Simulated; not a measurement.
# CH5NSSi: rigid scan of one bond length

How does the energy of CH5NSSi change as one bond is stretched? Wanted for CH5NSSi: a rigid scan of one bond length. SMILES: NC1[SiH2]S1.

Computed with an electronic-structure code through its Python package. Level of theory: PBE0+D3(BJ)/def2-SVP.

## 1. Starting point

Bond lengths: N1–C2 1.440 Å, C2–Si3 1.826 Å, C2–S4 1.622 Å, Si3–S4 2.119 Å, N1–H5 1.047 Å, N1–H6 1.087 Å, C2–H7 1.104 Å, Si3–H8 1.492 Å, Si3–H9 1.516 Å. Angles (14 of 16 angles, heavy atoms first): N1–C2–Si3 120.7°, N1–C2–S4 115.0°, Si3–C2–S4 75.6°, C2–Si3–S4 47.9°, C2–S4–Si3 56.6°, N1–C2–H7 112.5°, Si3–C2–H7 112.4°, S4–C2–H7 116.1°, C2–N1–H5 108.4°, C2–N1–H6 108.7°, C2–Si3–H8 118.9°, C2–Si3–H9 120.0°, S4–Si3–H8 106.8°, S4–Si3–H9 107.8°.

ch5nssi.xyz, read by the script:

```xyz
9

N     0.14110    1.44030    0.44370
C     0.25980    0.29590   -0.42240
Si    0.26030   -1.39560    0.26450
S    -1.14820   -0.34100   -0.91550
H    -0.77870    1.38570    0.94020
H    -0.07300    2.31590   -0.16430
H     1.02930    0.43400   -1.20120
H     0.77380   -2.51600   -0.57620
H    -0.37590   -1.66540    1.61420
```

## 2. The code

ch5nssi_scan.py

```python
"""Stretching a bond of CH5NSSi, the rest held rigid."""

import dft as az
import matplotlib.pyplot as plt
import numpy as np

geometry = az.Crystal.molecule_from_extxyz("ch5nssi.xyz")

symbols = [site.symbol for site in geometry.cartesian_sites]
start = np.array([site.position_ang for site in geometry.cartesian_sites])
axis = (start[5] - start[0]) / np.linalg.norm(start[5] - start[0])
moving = [5]
lengths, energies = [0.957, 1.0, 1.044, 1.087, 1.131, 1.174, 1.218, 1.283], []
for length in lengths:
    xyz = start.copy()
    xyz[moving] += (length - np.linalg.norm(start[5] - start[0])) * axis
    point = az.Crystal.molecule()
    for symbol, place in zip(symbols, xyz):
        point = point.atom(symbol, place.tolist())
    base = (
        point.calculation()
        .basis(gaussian="def2-SVP")
        .functional("pbe0", dispersion="d3bj")
    )
    rep = base.run().report
    energies.append(rep["free_energy_ev"])
    print(f"r = {length:6.3f} A  E = {energies[-1]:.5f} eV  <S^2> = {abs(rep['mean_field']['state']['spin_squared']):.3f}")

# quartic fit about the minimum
fit = np.polynomial.Polynomial.fit(lengths, np.array(energies) - min(energies), 4).convert()
roots = [r.real for r in fit.deriv().roots() if abs(r.imag) < 1e-9 and fit.deriv(2)(r.real) > 0]
r_e = min(roots, key=lambda r: abs(r - lengths[int(np.argmin(energies))]))
print(f"minimum of the fit at {r_e:.4f} A, force constant {fit.deriv(2)(r_e):.2f} eV/A^2")
plt.figure(figsize=(4.5, 3))
plt.plot(lengths, np.array(energies) - min(energies), "o-")
plt.xlabel("bond length (A)")
plt.ylabel("E - E(min) (eV)")
plt.tight_layout()
plt.savefig("scan.png", dpi=100)
```

## 3. Running it

Started as:

```bash
$ python ch5nssi_scan.py
```

What it wrote:

```text
r =  0.957 A  E = -21302.21031 eV  <S^2> = 0.000
r =  1.000 A  E = -21302.30869 eV  <S^2> = 0.000
r =  1.044 A  E = -21302.31397 eV  <S^2> = 0.000
r =  1.087 A  E = -21302.24879 eV  <S^2> = 0.000
r =  1.131 A  E = -21302.12850 eV  <S^2> = 0.000
r =  1.174 A  E = -21301.97247 eV  <S^2> = 0.000
r =  1.218 A  E = -21301.78467 eV  <S^2> = 0.000
r =  1.283 A  E = -21301.47362 eV  <S^2> = 0.000
minimum of the fit at 1.0246 A, force constant 42.55 eV/A^2
```

Run time: 24 s. Hardware: 1 thread of Arm Neoverse V1, shared host; peak memory 0.27 GiB.

## 4. Run by run

One row for each of the 8 runs:

| run | distance (Å) | energy from run 3 (eV) | SCF cycles | CPU time (s) |
| --- | --- | --- | --- | --- |
| 1 | 0.96 | 0.1037 | 18 | 2.8 |
| 2 | 1.00 | 0.0053 | 18 | 2.8 |
| 3 | 1.04 | 0.0000 | 18 | 2.8 |
| 4 | 1.09 | 0.0652 | 18 | 2.8 |
| 5 | 1.13 | 0.1855 | 18 | 2.8 |
| 6 | 1.17 | 0.3415 | 17 | 2.7 |
| 7 | 1.22 | 0.5293 | 18 | 2.8 |
| 8 | 1.28 | 0.8403 | 18 | 2.8 |

## 5. Results

```
                        quantity     value
bond length at the fit's minimum  1.0246 Å
                   runs compared         8
                 range of energy  0.840 eV
      lowest point, distance (Å)      1.04
```

The curve has its lowest point inside the range, at 1.04. The ends stand 0.104 and 0.84 eV above it. The distance scanned is the script's pair 0, 5. The rest of the molecule is held rigid at a force-field or estimated start geometry, and the basis set is modest; single-reference methods fail as a bond breaks. The orbitals are restricted, so S² is zero by construction.
